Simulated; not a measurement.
# Alloy of GaAs and InP (52 of 64 As sites, 52 of 64 Ga sites exchanged), 128 atoms

How does this alloy cell relax, and what gap do PBEsol give?

Method: density functional theory, PAW datasets, plane waves.

1 further run of the same task is left out (it didn't finish).

### Step 1. Starting point

128 atoms (52 In, 12 Ga, 52 P, 12 As); a = 16.508 Å, b = 16.508 Å, c = 16.508 Å, α = 60.00°, β = 60.00°, γ = 60.00°. All atoms were shaken off their sites by about 0.02 Å along each axis; atoms next to an added one may be pushed further to make room.

Steps to follow: (2) PBEsol cell relaxation at the single k point (½, ½, ½), on 1 × NVIDIA GB300 Max-Q with 8 threads of Arm Neoverse-V2.

### Step 2. Relaxing cell and atoms with PBEsol

Input file in.yaml:

```yaml
crystal:
  lattice:
    - [0.000000, 11.673176, 11.673176]
    - [11.673176, 0.000000, 11.673176]
    - [11.673176, 11.673176, 0.000000]
  atoms:
    - { symbol: In, position: [0.998980, 0.997874, 0.001485] }
    - { symbol: In, position: [0.499704, 0.999464, 0.997897] }
    - { symbol: In, position: [0.002099, 0.499004, 0.997332] }
    - { symbol: In, position: [0.002767, 0.998218, 0.499888] }
    - { symbol: In, position: [0.498416, 0.000549, 0.501276] }
    - { symbol: In, position: [0.251233, 0.748932, 0.248438] }
    - { symbol: In, position: [0.250027, 0.248557, 0.749396] }
    - { symbol: In, position: [0.499919, 0.499420, 0.501151] }
    - { symbol: In, position: [0.749826, 0.250141, 0.751543] }
    - { symbol: In, position: [0.248815, 0.751030, 0.749653] }
    - { symbol: In, position: [0.751565, 0.750237, 0.749250] }
    - { symbol: In, position: [0.247503, 0.249356, 0.999146] }
    - { symbol: In, position: [0.499051, 0.001739, 0.248634] }
    - { symbol: In, position: [0.748054, 0.251140, 0.002053] }
    - { symbol: In, position: [0.999908, 0.501025, 0.250140] }
    - { symbol: In, position: [0.249541, 0.751809, 0.001342] }
    - { symbol: In, position: [0.002960, 0.000061, 0.749308] }
    - { symbol: In, position: [0.248019, 0.251609, 0.502123] }
    - { symbol: In, position: [0.498539, 0.499164, 0.249345] }
    - { symbol: In, position: [0.747532, 0.748757, 0.000469] }
    - { symbol: In, position: [0.499853, 0.999100, 0.749446] }
    - { symbol: In, position: [0.750922, 0.249854, 0.498888] }
    - { symbol: In, position: [0.247734, 0.750930, 0.500586] }
    - { symbol: In, position: [0.747004, 0.750927, 0.500151] }
    - { symbol: In, position: [0.998938, 0.249161, 0.002667] }
    - { symbol: In, position: [0.251279, 0.002506, 0.247721] }
    - { symbol: In, position: [0.748416, 0.001055, 0.249289] }
    - { symbol: In, position: [0.998805, 0.751667, 0.997907] }
    - { symbol: In, position: [0.000902, 0.249795, 0.499533] }
    - { symbol: In, position: [0.250449, 0.498803, 0.252103] }
    - { symbol: In, position: [0.498224, 0.749502, 0.999868] }
    - { symbol: In, position: [0.249391, 0.998657, 0.751698] }
    - { symbol: In, position: [0.500044, 0.249217, 0.497305] }
    - { symbol: In, position: [0.747797, 0.502616, 0.246125] }
    - { symbol: In, position: [0.750305, 0.000289, 0.750703] }
    - { symbol: In, position: [0.998935, 0.750445, 0.502819] }
    - { symbol: In, position: [0.249363, 0.500942, 0.748164] }
    - { symbol: In, position: [0.751613, 0.497137, 0.751737] }
    - { symbol: In, position: [0.748646, 0.002364, 0.000493] }
    - { symbol: In, position: [0.000980, 0.249363, 0.250188] }
    - { symbol: In, position: [0.251207, 0.499112, 0.001463] }
    - { symbol: In, position: [0.249829, 0.998712, 0.501538] }
    - { symbol: In, position: [0.501555, 0.248791, 0.248242] }
    - { symbol: In, position: [0.747281, 0.501925, 0.001205] }
    - { symbol: In, position: [0.749811, 0.999601, 0.502255] }
    - { symbol: In, position: [0.997699, 0.748257, 0.252284] }
    - { symbol: In, position: [0.000959, 0.250050, 0.749012] }
    - { symbol: In, position: [0.500764, 0.750671, 0.250723] }
    - { symbol: In, position: [0.500525, 0.249845, 0.749942] }
    - { symbol: In, position: [0.749163, 0.497770, 0.501864] }
    - { symbol: In, position: [0.999166, 0.753455, 0.746289] }
    - { symbol: In, position: [0.497834, 0.749646, 0.753228] }
    - { symbol: Ga, position: [0.249013, 0.251666, 0.249558] }
    - { symbol: Ga, position: [0.498642, 0.502104, 0.999267] }
    - { symbol: Ga, position: [0.748041, 0.249805, 0.252232] }
    - { symbol: Ga, position: [0.999316, 0.499554, 0.500538] }
    - { symbol: Ga, position: [0.749716, 0.748379, 0.250029] }
    - { symbol: Ga, position: [0.001178, 0.998938, 0.248876] }
    - { symbol: Ga, position: [0.000089, 0.498069, 0.750769] }
    - { symbol: Ga, position: [0.499104, 0.500582, 0.750279] }
    - { symbol: Ga, position: [0.498568, 0.251524, 0.998476] }
    - { symbol: Ga, position: [0.496936, 0.748181, 0.502391] }
    - { symbol: Ga, position: [0.251874, 0.997895, 0.000808] }
    - { symbol: Ga, position: [0.253075, 0.499174, 0.498707] }
    - { symbol: P, position: [0.063056, 0.063012, 0.060524] }
    - { symbol: P, position: [0.061024, 0.561907, 0.064856] }
    - { symbol: P, position: [0.063012, 0.060756, 0.562852] }
    - { symbol: P, position: [0.562813, 0.563448, 0.062414] }
    - { symbol: P, position: [0.561159, 0.063166, 0.562326] }
    - { symbol: P, position: [0.813524, 0.309929, 0.312430] }
    - { symbol: P, position: [0.314145, 0.313973, 0.809320] }
    - { symbol: P, position: [0.562543, 0.562496, 0.561725] }
    - { symbol: P, position: [0.811454, 0.310965, 0.814244] }
    - { symbol: P, position: [0.312270, 0.812936, 0.812927] }
    - { symbol: P, position: [0.062506, 0.063381, 0.310590] }
    - { symbol: P, position: [0.312402, 0.313480, 0.060694] }
    - { symbol: P, position: [0.564989, 0.062645, 0.311056] }
    - { symbol: P, position: [0.060742, 0.562159, 0.313579] }
    - { symbol: P, position: [0.314653, 0.814648, 0.059213] }
    - { symbol: P, position: [0.062878, 0.064246, 0.810653] }
    - { symbol: P, position: [0.563220, 0.563843, 0.311067] }
    - { symbol: P, position: [0.810173, 0.312337, 0.563621] }
    - { symbol: P, position: [0.064006, 0.559949, 0.812634] }
    - { symbol: P, position: [0.313869, 0.811632, 0.563442] }
    - { symbol: P, position: [0.561523, 0.562645, 0.813507] }
    - { symbol: P, position: [0.060155, 0.313948, 0.063204] }
    - { symbol: P, position: [0.309899, 0.062377, 0.312843] }
    - { symbol: P, position: [0.565253, 0.308908, 0.062491] }
    - { symbol: P, position: [0.814405, 0.060642, 0.312852] }
    - { symbol: P, position: [0.060688, 0.812734, 0.063156] }
    - { symbol: P, position: [0.065071, 0.309903, 0.562191] }
    - { symbol: P, position: [0.314032, 0.561941, 0.311934] }
    - { symbol: P, position: [0.563833, 0.811605, 0.062841] }
    - { symbol: P, position: [0.312193, 0.061913, 0.812773] }
    - { symbol: P, position: [0.563319, 0.311976, 0.564160] }
    - { symbol: P, position: [0.813330, 0.564667, 0.310790] }
    - { symbol: P, position: [0.813824, 0.063114, 0.809807] }
    - { symbol: P, position: [0.063690, 0.812688, 0.562881] }
    - { symbol: P, position: [0.313339, 0.559344, 0.813238] }
    - { symbol: P, position: [0.564429, 0.812908, 0.561908] }
    - { symbol: P, position: [0.812472, 0.564043, 0.813228] }
    - { symbol: P, position: [0.312691, 0.063690, 0.062893] }
    - { symbol: P, position: [0.814056, 0.063259, 0.059851] }
    - { symbol: P, position: [0.059860, 0.313922, 0.312744] }
    - { symbol: P, position: [0.313575, 0.562662, 0.062540] }
    - { symbol: P, position: [0.313306, 0.064054, 0.564382] }
    - { symbol: P, position: [0.563216, 0.312417, 0.311577] }
    - { symbol: P, position: [0.809686, 0.563216, 0.062490] }
    - { symbol: P, position: [0.812455, 0.063688, 0.563821] }
    - { symbol: P, position: [0.064120, 0.813015, 0.311933] }
    - { symbol: P, position: [0.063375, 0.312183, 0.812698] }
    - { symbol: P, position: [0.561536, 0.812268, 0.311681] }
    - { symbol: P, position: [0.560497, 0.312556, 0.810781] }
    - { symbol: P, position: [0.812519, 0.561622, 0.562415] }
    - { symbol: P, position: [0.063704, 0.810008, 0.812618] }
    - { symbol: P, position: [0.563557, 0.810426, 0.813247] }
    - { symbol: As, position: [0.562572, 0.063660, 0.061588] }
    - { symbol: As, position: [0.312459, 0.310149, 0.315690] }
    - { symbol: As, position: [0.062029, 0.562600, 0.564425] }
    - { symbol: As, position: [0.314539, 0.815539, 0.311342] }
    - { symbol: As, position: [0.812457, 0.812218, 0.312644] }
    - { symbol: As, position: [0.814187, 0.810227, 0.813677] }
    - { symbol: As, position: [0.810323, 0.311972, 0.061522] }
    - { symbol: As, position: [0.313515, 0.312265, 0.561936] }
    - { symbol: As, position: [0.814909, 0.813359, 0.060716] }
    - { symbol: As, position: [0.562513, 0.062314, 0.810300] }
    - { symbol: As, position: [0.812389, 0.811161, 0.562010] }
    - { symbol: As, position: [0.312319, 0.562767, 0.561531] }
kpoints:
  mp_grid: { grid: [1, 1, 1], shift: [0.5, 0.5, 0.5] }
hamiltonian:
  xc: pbesol
scf:
  occupations: { method: fermi_dirac, width: 0.01 }
relax:
  f_tol: 0.03
  max_steps: 80
  escape_saddle: false
  adjacent_minimum: "off"
  cell: { fix: [shape] }
output:
  forces: true
  eigenvalues: true
  populations: true
```

Run with:

```console
dft run in.yaml --threads 8 --pin off --max-ram 118750MiB --runs-dir r --events-out ev --progress --plain --backend cuda --devices 0,
```

The log of this run was not kept. Its report gave:

| item | value |
| --- | --- |
| plane waves | 62079 |
| k points | 1 |
| bands | 764 |
| electrons | 1272 |
| SCF iterations of the last step | 5 |
| free energy (eV) | -428506.9494 |
| E at zero smearing (eV) | -428506.9494 |
| Fermi energy (eV) | 7.586 |
| largest force (eV/Å) | 0.015 on atom 61 |
| pressure (GPa) | 0.00 |

It took 20 s on 1 × NVIDIA GB300 Max-Q with 8 threads of Arm Neoverse-V2, shared host; peak host memory 3.1 GiB.

Step by step (solves on a freshly chosen basis count as rows, and their energies jump a little):

| accepted step | energy change (eV) | largest force component (eV/Å) | SCF cycles | pressure (GPa) |
| --- | --- | --- | --- | --- |
| 1 | 0.000 | 1.838 | 9 | 0.60 |
| 2 | -4.400 | 0.278 | 7 | -0.54 |
| 3 | -4.584 | 0.803 | 7 | 0.00 |
| 4 | -4.673 | 0.104 | 6 | 0.01 |
| 5 | -4.677 | 0.014 | 5 | 0.00 |
| 6 | -4.676 | 0.014 | 5 | 0.00 |

Largest shifts, less the median shift:

| atom | shift (Å) | dx | dy | dz |
| --- | --- | --- | --- | --- |
| P113 | 0.230 | 0.223 | 0.028 | 0.049 |
| P68 | 0.213 | -0.107 | -0.127 | -0.134 |
| P88 | 0.212 | 0.053 | -0.205 | 0.013 |
| P112 | 0.202 | 0.057 | 0.193 | -0.022 |
| As125 | 0.197 | 0.118 | 0.083 | -0.135 |
| P72 | 0.194 | 0.184 | 0.058 | -0.014 |
| P102 | 0.191 | -0.093 | -0.119 | -0.117 |
| P100 | 0.187 | -0.078 | -0.079 | -0.151 |

|  | before | after | change |
| --- | --- | --- | --- |
| a (Å) | 16.508 | 16.500 | -0.05 % |
| b (Å) | 16.508 | 16.500 | -0.05 % |
| c (Å) | 16.508 | 16.500 | -0.05 % |
| volume (Å³/atom) | 24.853 | 24.817 | -0.14 % |

Bond lengths by pair after relaxation (within a distance cut, which drops stretched bonds):

| pair | count | mean (Å) | spread (Å) | least | most |
| --- | --- | --- | --- | --- | --- |
| As–Ga | 10 | 2.464 | 0.022 | 2.438 | 2.511 |
| As–In | 38 | 2.603 | 0.015 | 2.581 | 2.638 |
| Ga–P | 38 | 2.397 | 0.014 | 2.370 | 2.431 |
| In–P | 170 | 2.544 | 0.017 | 2.511 | 2.604 |

Top filled level 6.905 eV, lowest empty level 8.261 eV: 1.36 eV apart at the single k point (½, ½, ½).

### Step 3. Outcome

| level | time | top filled to lowest empty (eV) |
| --- | --- | --- |
| PBEsol, relaxation | 20 s (GPU) | 1.36 |

```
     quantity                                                                         value
   relaxation                                              6 recorded steps, 4.68 eV gained
largest shift                                                                 0.23 Å (P113)
 relaxed cell  a = 16.500 Å, b = 16.500 Å, c = 16.500 Å, α = 60.00°, β = 60.00°, γ = 60.00°
   mean bonds                            As–Ga 2.464, As–In 2.603, Ga–P 2.397, In–P 2.544 Å
```

**What this shows.** The relaxation lowers the energy by 4.68 eV; the largest shift is 0.23 Å (P113), while the volume changes by -0.1 %. Part of this undoes the random shake of the start. The mean lengths of the listed bonds run from Ga–P 2.40 Å to As–In 2.60 Å. No spin–orbit coupling is included; with elements this heavy it would shift the edges. With one k point the spacing samples only the states that fold onto it, so it can exceed the gap over the zone.
